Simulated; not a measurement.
# Li2CdOsC6N6: one candidate of a structure search, part 2 of 3

Where does this trial cell of Li2CdOsC6N6 go when cell and atoms are let free?

DFT PBE, scalar-relativistic, plane waves, PAW.

## 3. A loose first relaxation

The input, input.yaml:

```yaml
crystal:
  lattice:
    - [0.0, 5.156, 5.156]
    - [5.156, 0.0, 5.156]
    - [5.156, 5.156, 0.0]
  atoms:
    - { symbol: Li, position: [0.25, 0.25, 0.25] }
    - { symbol: Li, position: [0.75, 0.75, 0.75] }
    - { symbol: Cd, position: [0.0, 0.0, 0.0] }
    - { symbol: Os, position: [0.5, 0.5, 0.5], spin: 1.0 }
    - { symbol: C, position: [0.80595423, 0.19404577, 0.19404577] }
    - { symbol: C, position: [0.19404577, 0.80595423, 0.19404577] }
    - { symbol: C, position: [0.19404577, 0.19404577, 0.80595423] }
    - { symbol: C, position: [0.19404577, 0.80595423, 0.80595423] }
    - { symbol: C, position: [0.80595423, 0.19404577, 0.80595423] }
    - { symbol: C, position: [0.80595423, 0.80595423, 0.19404577] }
    - { symbol: "N", position: [0.69249418, 0.30750582, 0.30750582] }
    - { symbol: "N", position: [0.30750582, 0.69249418, 0.30750582] }
    - { symbol: "N", position: [0.30750582, 0.30750582, 0.69249418] }
    - { symbol: "N", position: [0.30750582, 0.69249418, 0.69249418] }
    - { symbol: "N", position: [0.69249418, 0.30750582, 0.69249418] }
    - { symbol: "N", position: [0.69249418, 0.69249418, 0.30750582] }
basis:
  ecutwfc: 420
kpoints:
  mp_grid: { grid: [4, 4, 4] }
hamiltonian:
  xc: pbe
scf:
  occupations: { method: gaussian, width: 0.1 }
  lower_state_search: "off"
output:
  forces: true
  stress: true
  eigenvalues: true
  populations: true
magnetization:
  spin_polarized: true
relax:
  adjacent_minimum: "off"
  f_tol: 0.04
  max_steps: 70
  cell: { stress_tol: 0.4 }
```

On the command line:

```
$ dft run input.yaml --threads 1 --pin off --max-ram 2560MiB --backend cpu --events-out ev --progress --plain --runs-dir out
```

Standard output:

```text
Warning: RAYON_NUM_THREADS=1 ignored (pool sized by the plan → 1); use --threads N
Engine: dft, x86_64-unknown-linux-gnu
Pseudopotentials: kind: paw
Pseudopotential: Li, paw, valence charge 3, recommended cutoff 420 eV (normal), Li.paw
Pseudopotential: Cd, paw, valence charge 20, recommended cutoff 420 eV (normal), Cd.paw
Pseudopotential: Os, paw, valence charge 16, recommended cutoff 420 eV (normal), Os.paw
Pseudopotential: C, paw, valence charge 4, recommended cutoff 420 eV (normal), C.paw
Pseudopotential: N, paw, valence charge 5, recommended cutoff 420 eV (normal), N.paw
Functional definition: PBE
  parameter kappa = 0.804
  parameter beta = 0.06672455060314922
  exchange = pbe_x(kappa = kappa, mu = beta*pi^2/3)
  correlation = pbe_c(beta = beta)
Crystal: 16 atoms, lattice volume = 274.138 Å³
Basis set: ecut = 420 eV, 5329 PW (Γ), exchange–correlation on 100×100×100 points (8 copies of the dense FFT grid, shifted against one another)
Bands: 65, of which v1, the nominal top of the filled ones, is band 48 counted from 1 (47 counted from 0)
Symmetry: 48 space group operations
Space group: Fm-3m (ITA 225), of the structure as read, at distance tolerance 6.5e-5 Å
Magnetic group: BNS 225.116 (UNI 1618), of the structure as read, at distance tolerance 6.5e-5 Å
k-points: 8 of 64
Non-local potential: Li, projectors of the file, l = 0: 3, l = 1: 2, l = 2: 1
Non-local potential: Cd, projectors of the file, l = 0: 3, l = 1: 2, l = 2: 2, l = 3: 1
Non-local potential: Os, projectors of the file, l = 0: 3, l = 1: 2, l = 2: 2, l = 3: 1
Non-local potential: C, projectors of the file, l = 0: 2, l = 1: 2, l = 2: 1
Non-local potential: N, projectors of the file, l = 0: 2, l = 1: 2, l = 2: 1
PAW form: soft (Blöchl's): semilocal exchange-correlation on the pseudo side does not see the compensation charge
PAW one-centre angular grid: Li, 110 points (default); XC on 64 Gauss nodes
PAW one-centre angular grid: Cd, 590 points (default); XC on 64 Gauss nodes
PAW one-centre angular grid: Os, 590 points (default); XC on 64 Gauss nodes
PAW one-centre angular grid: C, 110 points (default); XC on 64 Gauss nodes
PAW one-centre angular grid: N, 110 points (default); XC on 64 Gauss nodes
Starting moments: Σ|m| = 1 μB on 1 of 16 sites
Initial wavefunctions: pseudopotential atomic-orbital guess
Functional: x = pbe(κ = 0.804, μ = 0.2195149727645171), c = pbe(β = 0.06672455060314922)
SCF iter   1: F=—  HF=-23866.025410 eV  |F-HF|=—  |Δ(HF+E_count)|=         —  Δρ=7.05e-2 (↑7.05e-2 ↓6.34e-2)  dr2=9.92e1  dr2_m=3.46e-1  M=0.000 μB ∫|m|=0.347 μB  β_m=0.30  ethr=3.10e-3  ⟨swp⟩=6.0  Hψ=4464  notcnv=0
preconditioner: auto → Resta (q_TF=auto, 2.291 Å⁻¹)  ε∞=3.6  [insulator: Δε(μ)=1.066 eV  Ē_g=11.151 eV  σ=0.100 eV  W_gap=1.00  n_scr=58 (ndim 8)  ℏωp=17.9 eV  f_vac=0.063  D(μ)=0.00/eV (n_scr^D=0)  ε∞_Penn≈3.6]
spin=Collinear: Resta preconditioning applied to the charge; magnetization (m = ρ↑ − ρ↓) channel mixes plain (no charge-response kernel on spin).
SCF iter   2: F=—  HF=-23851.234495 eV  |F-HF|=—  |Δ(HF+E_count)|=    1.48e1  Δρ=3.72e-2 (↑3.29e-2 ↓3.72e-2)  dr2=1.37e1  dr2_m=1.99e-1  M=0.000 μB ∫|m|=0.187 μB  β_m=0.30  ethr=3.10e-3  ⟨swp⟩=3.5  Hψ=2422  notcnv=0  defer=167
SCF iter   3: F=—  HF=-23848.226184 eV  |F-HF|=—  |Δ(HF+E_count)|=    3.01e0  Δρ=2.31e-2 (↑2.11e-2 ↓2.31e-2)  dr2=5.95e0  dr2_m=1.05e-1  M=0.000 μB ∫|m|=0.150 μB  β_m=0.30  ethr=3.10e-3  ⟨swp⟩=2.8  Hψ=1789  notcnv=0  defer=160
SCF iter   4: F=—  HF=-23846.175998 eV  |F-HF|=—  |Δ(HF+E_count)|=    2.05e0  Δρ=9.13e-3 (↑9.13e-3 ↓7.90e-3)  dr2=5.04e-1  dr2_m=5.57e-2  M=-0.000 μB ∫|m|=0.120 μB  β_m=0.30  ethr=3.10e-3  ⟨swp⟩=3.0  Hψ=1960  notcnv=0  defer=178
SCF iter   5: F=—  HF=-23846.125771 eV  |F-HF|=—  |Δ(HF+E_count)|=   5.02e-2  Δρ=4.91e-3 (↑4.00e-3 ↓4.91e-3)  dr2=1.72e-1  dr2_m=3.00e-2  M=-0.000 μB ∫|m|=0.092 μB  β_m=0.30  ethr=5.25e-4  ⟨swp⟩=2.0  Hψ=2043  notcnv=0  defer=178
SCF iter   6: F=—  HF=-23846.109729 eV  |F-HF|=—  |Δ(HF+E_count)|=   1.60e-2  Δρ=3.21e-3 (↑3.21e-3 ↓3.10e-3)  dr2=5.08e-2  dr2_m=1.63e-2  M=-0.000 μB ∫|m|=0.072 μB  β_m=0.30  ethr=1.79e-4  ⟨swp⟩=2.1  Hψ=1404  notcnv=0  defer=178
SCF iter   7: F=—  HF=-23846.124328 eV  |F-HF|=—  |Δ(HF+E_count)|=   1.46e-2  Δρ=2.08e-3 (↑2.03e-3 ↓2.08e-3)  dr2=8.85e-3  dr2_m=8.86e-3  M=-0.000 μB ∫|m|=0.056 μB  β_m=0.30  ethr=5.29e-5  ⟨swp⟩=2.0  Hψ=1422  notcnv=0  defer=178
Mixer restart at iter 7: flushing history
spin-set hold released at iteration 7 (site moments contracting): the magnetisation degrees of freedom join the quasi-Newton model from the next iteration; the mixer history was flushed
SCF iter   8: F=—  HF=-23846.126685 eV  |F-HF|=—  |Δ(HF+E_count)|=   2.36e-3  Δρ=1.55e-3 (↑1.48e-3 ↓1.55e-3)  dr2=5.48e-3  dr2_m=4.86e-3  M=-0.000 μB ∫|m|=0.044 μB  β_m=0.65  ethr=9.22e-6  ⟨swp⟩=1.0  Hψ=862  notcnv=0  defer=178
SCF iter   9: F=—  HF=-23846.131799 eV  |F-HF|=—  |Δ(HF+E_count)|=   5.11e-3  Δρ=2.09e-4 (↑2.09e-4 ↓1.60e-4)  dr2=7.80e-4  dr2_m=1.45e-5  M=-0.000 μB ∫|m|=0.006 μB  β_m=0.73  ethr=5.71e-6  ⟨swp⟩=2.0  Hψ=1406  notcnv=0  defer=178
SCF iter  10: F=—  HF=-23846.132165 eV  |F-HF|=—  |Δ(HF+E_count)|=   3.66e-4  Δρ=1.36e-4 (↑1.36e-4 ↓1.20e-4)  dr2=4.31e-4  dr2_m=3.18e-6  M=-0.000 μB ∫|m|=0.002 μB  β_m=0.76  ethr=8.13e-7  ⟨swp⟩=2.0  Hψ=1448  notcnv=0  defer=178
SCF iter  11: F=—  HF=-23846.132275 eV  |F-HF|=—  |Δ(HF+E_count)|=   1.10e-4  Δρ=8.73e-5 (↑7.73e-5 ↓8.73e-5)  dr2=1.36e-4  dr2_m=1.36e-6  M=0.000 μB ∫|m|=0.001 μB  β_m=0.68  ethr=4.49e-7  ⟨swp⟩=2.0  Hψ=1462  notcnv=0  defer=178
SCF iter  12: F=—  HF=-23846.132279 eV  |F-HF|=—  |Δ(HF+E_count)|=   4.11e-6  Δρ=4.30e-5 (↑3.77e-5 ↓4.30e-5)  dr2=1.93e-5  dr2_m=1.14e-6  M=0.000 μB ∫|m|=0.001 μB  β_m=0.65  ethr=1.42e-7  ⟨swp⟩=2.0  Hψ=1293  notcnv=0  defer=178
SCF iter  13: F=—  HF=-23846.131962 eV  |F-HF|=—  |Δ(HF+E_count)|=   3.18e-4  Δρ=1.28e-5 (↑1.28e-5 ↓1.23e-5)  dr2=7.30e-7  dr2_m=2.67e-7  M=0.000 μB ∫|m|=0.001 μB  β_m=0.73  ethr=2.01e-8  ⟨swp⟩=2.0  Hψ=1333  notcnv=0  defer=178
SCF iter  14: F=—  HF=-23846.131962 eV  |F-HF|=—  |Δ(HF+E_count)|=   7.07e-7  Δρ=4.90e-6 (↑4.84e-6 ↓4.90e-6)  dr2=1.18e-7  dr2_m=3.52e-8  M=0.000 μB ∫|m|=0.000 μB  β_m=0.72  ethr=7.60e-10  ⟨swp⟩=2.0  Hψ=1604  notcnv=0  defer=178
iter 15 did not close the SCF: its close was put off for a magnetic moment that had not settled (scf_convergence_deferred on its scf_iter line)
SCF iter  15: F=-23846.131962 eV  HF=-23846.131962 eV  |F-HF|=2.17e-8  |Δ(HF+E_count)|=   1.01e-7  Δρ=1.11e-6 (↑1.11e-6 ↓1.01e-6)  dr2=6.00e-9  dr2_m=1.92e-9  M=0.000 μB ∫|m|=0.000 μB  β_m=0.86  ethr=1.04e-10  ⟨swp⟩=11.1  Hψ=5624  notcnv=0
SCF iter  16: F=-23846.131962 eV  HF=-23846.131962 eV  |F-HF|=1.70e-9  |Δ(HF+E_count)|=   2.35e-8  Δρ=2.11e-7 (↑1.95e-7 ↓2.11e-7)  dr2=5.59e-10  dr2_m=3.92e-11  M=0.000 μB ∫|m|=0.000 μB  ethr=6.25e-12  ⟨swp⟩=1.0  Hψ=2612  notcnv=0
WARN: the starting moments were not kept: the SCF closed with an absolute magnetisation of 1.7e-5 μB, where they sum to 1 μB in size (1 site). That is at most 0.1 of that sum. Measured as dr2_m measures the in/out step, that magnetisation stands 2.1e-11 eV from none, at or under the dr2_threshold of 1.0e-7 eV: it is no larger than a step whose dr2_m would equal this threshold. The system may hold no moment; this SCF shows only that its start led to no more than that. To try another start: raise the starting moments (crystal.atoms[].spin, magnetization.per_species, magnetization.initial_magnetization, or on a non-collinear deck that types none of these the spinor_matrix: blocks that start its atoms; where the total moment is fixed, keep their sum and leave initial_magnetization as it is; typed ones take the place of any that the run laid by itself, positive ones on a crystal's lanthanoids without a Hubbard term where scf.initial_density.shell_occupations: [] is typed) or, if the notice of its spin-set hold's release reads "site moments contracting" or "site moments show no strong build", lengthen the hold (scf.mixing.spin_hold: { on: { confirm: 4 } }). Each may lead to a state that holds a moment. A second SCF, from the converged charge density, with the starting moments and any scf.initial_density.shell_occupations laid on it anew, would have followed, and was not run: the deck does not ask for one (magnetization.retry_lost_moments is false, the default). To let it run, set magnetization.retry_lost_moments: true and run the deck again, where that key's refused combinations let it; where memory then withholds it, that run's warning says so.
SCF 1 converged in 16 iterations: F = -23846.131962 eV  dr2 = 5.59e-10
relax step   1: F+E_penalty+E_count = -23846.13196238 eV  Δ(F+E_penalty+E_count) = +0.000e0 eV  max|allowed force component| = 4.682e0 eV/Å  Δτ_max = 0.0000 Å  P = +16.228 GPa  Ω = 274.138 Å³  (16 SCF iters, dr2 threshold 1.00e-7 eV, accepted)
[... from here on, the SCF cycles and remarks between the steps are left out ...]
relax step   2: F+E_penalty+E_count = -23850.95491005 eV  Δ(F+E_penalty+E_count) = -4.823e0 eV  max|allowed force component| = 8.105e-1 eV/Å  Δτ_max = 0.1529 Å  P = +3.460 GPa  Ω = 316.215 Å³  energy of the carried Pulay correction = -7.906e-2 eV  (9 SCF iters, dr2 threshold 1.60e-6 eV, accepted)
relax step   3: F+E_penalty+E_count = -23851.23569892 eV  Δ(F+E_penalty+E_count) = -2.808e-1 eV  max|allowed force component| = 3.528e-1 eV/Å  Δτ_max = 0.0322 Å  P = +1.165 GPa  Ω = 329.152 Å³  energy of the carried Pulay correction = -1.012e-1 eV  (10 SCF iters, dr2 threshold 1.60e-6 eV, accepted)
relax step   4: F+E_penalty+E_count = -23851.28463816 eV  Δ(F+E_penalty+E_count) = -4.894e-2 eV  max|allowed force component| = 3.562e-2 eV/Å  Δτ_max = 0.0228 Å  P = +0.147 GPa  Ω = 336.982 Å³  energy of the carried Pulay correction = -1.141e-1 eV  (8 SCF iters, dr2 threshold 1.60e-6 eV, accepted)
relax step   5: F+E_penalty+E_count = -23851.58763277 eV  Δ(F+E_penalty+E_count) = -3.030e-1 eV  max|allowed force component| = 5.427e-2 eV/Å  Δτ_max = 0.0000 Å  P = +1.241 GPa  Ω = 336.982 Å³  stress off target by 1.24e0 GPa  SCF on the basis re-selected at this cell (its energy is not comparable with the rows above)  (8 SCF iters)
relax step   6: F+E_penalty+E_count = -23851.61152835 eV  Δ(F+E_penalty+E_count) = -2.390e-2 eV  max|allowed force component| = 2.292e-2 eV/Å  Δτ_max = 0.0130 Å  P = +0.289 GPa  Ω = 344.070 Å³  energy of the carried Pulay correction = -1.246e-2 eV  (8 SCF iters, dr2 threshold 1.60e-6 eV, accepted)
relax step   7: F+E_penalty+E_count = -23851.62365551 eV  Δ(F+E_penalty+E_count) = -1.213e-2 eV  max|allowed force component| = 2.364e-2 eV/Å  Δτ_max = 0.0000 Å  P = +0.295 GPa  Ω = 344.070 Å³  stress off target by 2.95e-1 GPa  SCF on the basis re-selected at this cell (its energy is not comparable with the rows above)  (6 SCF iters)
basis re-selected at this cell: Δ(F+E_penalty+E_count) = -1.213e-2 eV, ΔP = +0.006 GPa vs the last step (what re-selecting the basis moved, of the pressure what is left beyond the Pulay correction that the steps carried, after the strain that the cell walked since its last selection, with what the two solves' SCF thresholds leave and, on support functions, any second-order correction that the steps lacked; it is no measure of the basis error at this ecutwfc). This SCF's stress stands 2.95e-1 GPa from its target on what of the cell is left free (relax.cell.stress_tol is 4.00e-1 GPa) and its largest allowed force component is 2.36e-2 eV/Å (relax.f_tol is 4.00e-2 eV/Å): within both
SCF converged after 6 iterations
Magnetization: 0.0000 μB (48.0000 up, 48.0000 down)
Absolute magnetization: 0.0000 μB (∫|ρ↑−ρ↓|, with the PAW one-centre terms)
Spin contamination: 0.0000 ħ² per cell (⟨S²⟩ above its minimum at these occupations)
Per-site moments (μB) at R_I (Å): [(-1.7998277090908327e-9, 1.6299633067808303), (-1.7998278282281502e-9, 1.6299633067808297), (-4.710447998086976e-10, 0.9885967559641244), (8.770719698181795e-8, 0.820479907033402), (7.783985532248476e-9, 0.485115298130868), (7.78398559320689e-9, 0.485115298130868), (7.783985563411741e-9, 0.48511529813086784), (7.783985565618616e-9, 0.48511529813086746), (7.783985566623298e-9, 0.48511529813086746), (7.78398559398433e-9, 0.48511529813086746), (-2.6502907055320548e-8, 0.485115298130868), (-2.6502907095125492e-8, 0.485115298130868), (-2.6502907082853983e-8, 0.48511529813086784), (-2.6502907087279393e-8, 0.48511529813086746), (-2.6502907079078714e-8, 0.48511529813086746), (-2.650290710446749e-8, 0.48511529813086746)]
Free energy (F): -23851.623656 eV
Harris-Foulkes:  -23851.623655 eV  (|F-HF|=1.67e-8)
Internal energy: -23851.623656 eV  (E = F + TS)
E sigma→0 (E₀):  -23851.623656 eV
Fermi energy:    2.799193 eV
--- Per-component energies (eV) ---
  E_band       = -1543.318926
  E_kinetic    = 2390.525431
  E_local      = -13094.294057  (includes V_loc(G=0)·N_el)
  E_nonlocal   = 419.232560
  E_hartree    = 5495.949978
  E_xc         = -1092.597513
  E_vxc        = -1318.908265  (∫ρ·V_xc dr)
  E_paw        = -14497.669077  (= ΣΔE_a)
  E_vpaw       = -931.781125  (= ΣTr[D̂ρ^β])
  E_aug_tail   = 0.000637  (compensation charges beyond the density's cutoff)
  E_ewald      = -3472.771614
  E_smearing   = -0.000000  (= −TS)
  E_closure    = 0.000000  (closes the sum)
  Σ components = -23851.623656   (vs F -23851.623656, Δ=0.00e0)
--- Forces (eV/Å), atoms counted from 1 ---
  atom   1  Li     0.00000000     0.00000000    -0.00000000
  atom   2  Li    -0.00000000    -0.00000000     0.00000000
  atom   3  Cd    -0.00000000     0.00000000    -0.00000000
  atom   4  Os     0.00000000    -0.00000000     0.00000000
  atom   5  C      0.02364218     0.00000000     0.00000000
  atom   6  C     -0.00000000     0.02364218    -0.00000000
  atom   7  C      0.00000000     0.00000000     0.02364218
  atom   8  C     -0.02364218    -0.00000000     0.00000000
  atom   9  C      0.00000000    -0.02364218     0.00000000
  atom  10  C     -0.00000000    -0.00000000    -0.02364218
  atom  11  N     -0.02053105     0.00000000     0.00000000
  atom  12  N      0.00000000    -0.02053105     0.00000000
  atom  13  N      0.00000000     0.00000000    -0.02053105
  atom  14  N      0.02053105    -0.00000000    -0.00000000
  atom  15  N     -0.00000000     0.02053105    -0.00000000
  atom  16  N     -0.00000000    -0.00000000     0.02053105
  max |Σ_I F_I| component: 1.10e-17 eV/Å
--- Stress (GPa, compression-positive) ---
        0.294556      -0.000000      -0.000000
       -0.000000       0.294556      -0.000000
       -0.000000      -0.000000       0.294556
  P = ⅓ Tr σ = 0.2946 GPa (2.946 kbar)
--- Band table (eV; the first three rows and the last of 16) ---
  k-point 0 ↑: bands = ["-98.8498", "-83.4354", "-59.9358", "-59.9358", "-59.9358", "-47.8794", "-47.8794", "-42.9525", "-42.9525", "-42.9525", "-16.0811", "-15.7675", "-15.7675", "-15.7363", "-15.7363", "-15.7363", "-7.5499", "-6.7166", "-6.7166", "-5.3780", "-5.3780", "-5.0734", "-5.0734", "-5.0734", "-4.9163", "-4.9163", "-4.9163", "-3.9299", "-3.3402", "-3.3402", "-3.3402", "-1.9931", "-1.9931", "-1.9931", "-1.8402", "-1.8402", "-1.8402", "-1.5414", "-1.5414", "-1.5414", "-1.3484", "-1.3484", "-1.3484", "0.2739", "0.2739", "1.5600", "1.5600", "1.5600", "3.5995", "4.5702", "5.6398", "5.6398", "5.6398", "5.9857", "5.9857", "5.9857", "6.6294", "6.6294", "6.6294", "7.3414", "7.3414", "7.3414", "7.3510", "7.3510", "7.3510"]
[... 3 lines left out ...]
--- Relaxed structure (5 steps of the walk, 5 accepted, 2 SCFs on fresh bases) ---
  F+E_penalty+E_count = -23851.62365551 eV   max|allowed force component| = 2.364e-2 eV/Å   (the final SCF, on the basis selected at the relaxed cell)
  cell:  # Å, volume = 344.0705 Å³
    - [-1.9617182326648025e-33, 5.561677481523381, 5.561677481523381]
    - [5.561677481523381, -7.4838276733153974e-34, 5.561677481523381]
    - [5.561677481523381, 5.561677481523381, 9.012439283184077e-34]
  atoms:
    - { symbol: Li, position: [0.25, 0.25, 0.25] }
    - { symbol: Li, position: [0.7499999999999999, 0.7499999999999999, 0.7499999999999999] }
    - { symbol: Cd, position: [-7.570069474297451e-19, 1.4719579533355768e-19, 4.626153567626172e-19] }
    - { symbol: Os, position: [0.5, 0.5, 0.5] }
    - { symbol: C, position: [0.7845435838163506, 0.2154564161836494, 0.2154564161836494] }
    - { symbol: C, position: [0.2154564161836494, 0.7845435838163506, 0.2154564161836494] }
    - { symbol: C, position: [0.21545641618364939, 0.21545641618364939, 0.7845435838163506] }
    - { symbol: C, position: [0.21545641618364963, 0.7845435838163504, 0.7845435838163504] }
    - { symbol: C, position: [0.7845435838163504, 0.21545641618364963, 0.7845435838163504] }
    - { symbol: C, position: [0.7845435838163504, 0.7845435838163504, 0.21545641618364963] }
    - { symbol: N, position: [0.6788167513737278, 0.3211832486262722, 0.32118324862627223] }
    - { symbol: N, position: [0.3211832486262722, 0.6788167513737278, 0.32118324862627223] }
    - { symbol: N, position: [0.3211832486262722, 0.3211832486262722, 0.6788167513737278] }
    - { symbol: N, position: [0.32118324862627223, 0.6788167513737278, 0.6788167513737278] }
    - { symbol: N, position: [0.6788167513737278, 0.32118324862627223, 0.6788167513737278] }
    - { symbol: N, position: [0.6788167513737278, 0.6788167513737278, 0.32118324862627223] }
--- Löwdin populations: 16 sites ---
  site symbol       q [e]    m [muB]
     0     Li      2.1119    -0.0000
     1     Li      2.1119    -0.0000
     2     Cd     18.5489    -0.0000
     3     Os     15.0688     0.0000
     4      C      4.3323     0.0000
     5      C      4.3323     0.0000
     6      C      4.3323     0.0000
     7      C      4.3323     0.0000
     8      C      4.3323     0.0000
     9      C      4.3323     0.0000
    10      N      5.2385    -0.0000
    11      N      5.2385    -0.0000
    12      N      5.2385    -0.0000
    13      N      5.2385    -0.0000
    14      N      5.2385    -0.0000
    15      N      5.2385    -0.0000
  spilling = 0.007640 (of n_electrons = 96.000000)
```

Run time: 2 min. Hardware: 1 thread of Intel Xeon Platinum 8488C (Sapphire Rapids), shared host; peak memory 0.89 GiB.

Step by step:

| step | E - E(step 1) (eV/cell) | largest force component (eV/Å) | pressure (GPa) | volume (Å³) |
| --- | --- | --- | --- | --- |
| 1 | 0.0000 | 4.6818 | 16.23 | 274.14 |
| 2 | -4.8229 | 0.8105 | 3.46 | 316.22 |
| 3 | -5.1037 | 0.3528 | 1.16 | 329.15 |
| 4 | -5.1527 | 0.0356 | 0.15 | 336.98 |
| 5 | -5.4557 | 0.0543 | 1.24 | 336.98 |
| 6 | -5.4796 | 0.0229 | 0.29 | 344.07 |
| 7 | -5.4917 | 0.0236 | 0.29 | 344.07 |

Step 1 is the start. Steps 5, 7 each repeat the geometry before them on a plane-wave basis chosen anew, so the energy can jump there without any move.

|  | before | after | change |
| --- | --- | --- | --- |
| a (Å) | 7.292 | 7.865 | +7.9 % |
| b (Å) | 7.292 | 7.865 | +7.9 % |
| c (Å) | 7.292 | 7.865 | +7.9 % |
| volume (Å³/atom) | 17.13 | 21.50 | +25.5 % |
| shortest distance (Å) | 1.170 | 1.176 | +0.5 % |
| space group (0.01 Å) | Fm-3m | Fm-3m | same |

The run keeps the 48 symmetry operations of the start, so it could not have lowered the symmetry.

By site:

```tsv
atom	Löwdin electrons
Li1	2.11
Li2	2.11
Cd3	18.55
Os4	15.07
C5	4.33
C6	4.33
C7	4.33
C8	4.33
C9	4.33
C10	4.33
N11	5.24
N12	5.24
N13	5.24
N14	5.24
N15	5.24
N16	5.24
```

The Löwdin counts miss 0.73 of the 96 electrons, which the atomic orbitals do not span, so they are no charges.

(Continued in part 3 of 3.)
